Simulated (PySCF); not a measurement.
# C3GdN3 (Gd(NC)3): the cost of one run

Program: PySCF 2.14.0. Level of theory: BP86, Gd lcecp-1-SVP with ECP53, N def2-SVP, C def2-SVP; scalar-relativistic core potentials, no spin–orbit coupling. These are calculated values, not measurements.

3 further runs of the same task are left out: 2 for a known fault of the program, 1 that didn't finish.

### Step 1. Where the work starts

7 atoms, charge 0, spin multiplicity 1.

Bond lengths: Gd1–N2 2.355 Å, Gd1–N4 2.355 Å, Gd1–N6 2.355 Å, N2–C3 1.180 Å, N4–C5 1.180 Å, N6–C7 1.180 Å. Angles: N2–Gd1–N4 120.0°, N2–Gd1–N6 120.0°, N4–Gd1–N6 120.0°, Gd1–N2–C3 180.0°, Gd1–N4–C5 180.0°, Gd1–N6–C7 180.0°.

Coordinates:

```csv
atom,x (Å),y (Å),z (Å)
Gd1,0.0000,0.0000,0.0000
N2,2.3552,0.0000,0.0000
C3,3.5352,0.0000,0.0000
N4,-1.1776,2.0397,0.0000
C5,-1.7676,3.0616,0.0000
N6,-1.1776,-2.0397,0.0000
C7,-1.7676,-3.0616,0.0000
```

Formal oxidation states: Gd +3. Each metal's 7 4f electrons lie in its core potential, so multiplicities, spins and levels count the valence alone.

### Step 2. SCF at the start, singlet

Contents of run.py (the lines that set the calculation):

```python
mol = gto.M(atom='''
Gd     0.00000     0.00000     0.00000
N      2.35520     0.00000     0.00000
C      3.53520     0.00000     0.00000
N     -1.17760     2.03970     0.00000
C     -1.76760     3.06160     0.00000
N     -1.17760    -2.03970     0.00000
C     -1.76760    -3.06160     0.00000''',
    basis={'Gd': 'lcecp-1-SVP', 'N': 'def2-SVP', 'C': 'def2-SVP'},
    ecp={'Gd': 'lcecp-1-SVP'},
    charge=0, spin=0)
mf = dft.RKS(mol, xc='B88,P86')
mf.grids.atom_grid = (50, 194)  # f atoms: unpruned, at least (60, 302)
mf = mf.density_fit()  # fitting sets: Gd AutoAux, N def2-universal-JKFIT, C def2-universal-JKFIT
mf.conv_tol = 1e-08; mf.max_cycle = 55
mf.kernel(dm0)  # dm0: free metal ions and neutral atoms
```

Command:

```sh
$ OMP_NUM_THREADS=2 python run.py
```

What time and memory should one allow on 2 threads of INTEL XEON PLATINUM 8581C at 2.10GHz (Emerald Rapids), shared host?

About 4.2 s, with a peak of 0.6 GiB.
